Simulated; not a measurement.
**GaPNH (singlet): trial inputs and their diagnosis at a displaced geometry (v2)**

2 inputs are run for GaPNH (singlet) as typed; the log has to tell whether the result can be used and what must change.

Program: an electronic-structure code, Gaussian basis. Level of theory: the settings change from run to run. These are calculated values, not measurements.

16 further runs of the same task are left out: 10 that didn't finish, 6 set aside as unsound or not needed.

### 1 The geometry

The geometry is a PBE0/def2-TZVP stationary point (not a proven minimum) with its atoms shifted at random (size 0.100 Å). No spin-orbit coupling is included. 

4 atoms, charge 0, spin multiplicity 1.

Atoms are counted from 1 here; the program's logs count them from 0.

Bond lengths: N1–Ga2 1.739 Å, N1–H4 0.967 Å, Ga2–P3 2.175 Å. Angles: Ga2–N1–H4 117.1°, N1–Ga2–P3 167.6°.

### 2 Input 1

in.yaml

```yaml
crystal:
  periodic: [false, false, false]
  atoms:
    - {symbol: N, position_ang: [0.064568, -0.291070, 1.262847]}
    - {symbol: Ga, position_ang: [-0.100369, -0.062027, -0.453540]}
    - {symbol: P, position_ang: [-0.023702, -0.148990, -2.625168]}
    - {symbol: H, position_ang: [0.059503, 0.502087, 1.815861]}
basis:
  gaussian: {orbitals: cc-pVDZ}
correlation: {method: sc_nevpt2, electrons: outside_noble_gas, active_space: {window: {electrons: 2, orbitals: 2}}}
magnetization: {spin_polarized: true, initial_magnetization: 0}
```

Command:

```
> dft run in.yaml --threads 1 --pin off --events-out ev --progress --plain --max-ram 2393MiB
```

What it wrote:

```text
Error: invalid value for `correlation.active_space`: it starts from restricted Hartree–Fock orbitals; set hamiltonian.xc: hf without magnetization.spin_polarized
```

Run time: 0.03 s. Hardware: 1 thread of Arm Neoverse V1, shared host.

**Diagnosis.** The run was refused. An active space is asked on unrestricted orbitals. Cure: drop spin_polarized: true.

### 3 Input 2

in.yaml

```yaml
crystal:
  periodic: [false, false, false]
  atoms:
    - {symbol: N, position_ang: [0.064568, -0.291070, 1.262847]}
    - {symbol: Ga, position_ang: [-0.100369, -0.062027, -0.453540]}
    - {symbol: P, position_ang: [-0.023702, -0.148990, -2.625168]}
    - {symbol: H, position_ang: [0.059503, 0.502087, 1.815861]}
basis:
  gaussian: {orbitals: cc-pVDZ, point_charges: [{charge: 0.50, position_ang: [3.716, 0.337, -0.531]}]}
correlation: {method: fic_mrcisd_q, electrons: valence, active_space: {window: {electrons: 2, orbitals: 2}, states: [{multiplicity: 1, weights: [1, 1]}], root: 2}}
```

Launched as before.

What it wrote:

```text
Error: the active space averages no state 2, counted from zero
```

Wall time 0.03 s (1 thread of Arm Neoverse V1, shared host).

**Diagnosis.** The run was refused. The root asked for lies beyond the states averaged. Cure: average more states or name a lower root.

### 4 Summary

| input | level | ended | cause | time |
| --- | --- | --- | --- | --- |
| 1 | NEVPT2(2,2)/cc-pVDZ | refused | an active space is asked on unrestricted orbitals | 0.03 s |
| 2 | MRCISD+Q(2,2)/cc-pVDZ | refused | the root asked for lies beyond the states averaged | 0.03 s |

2 refused.
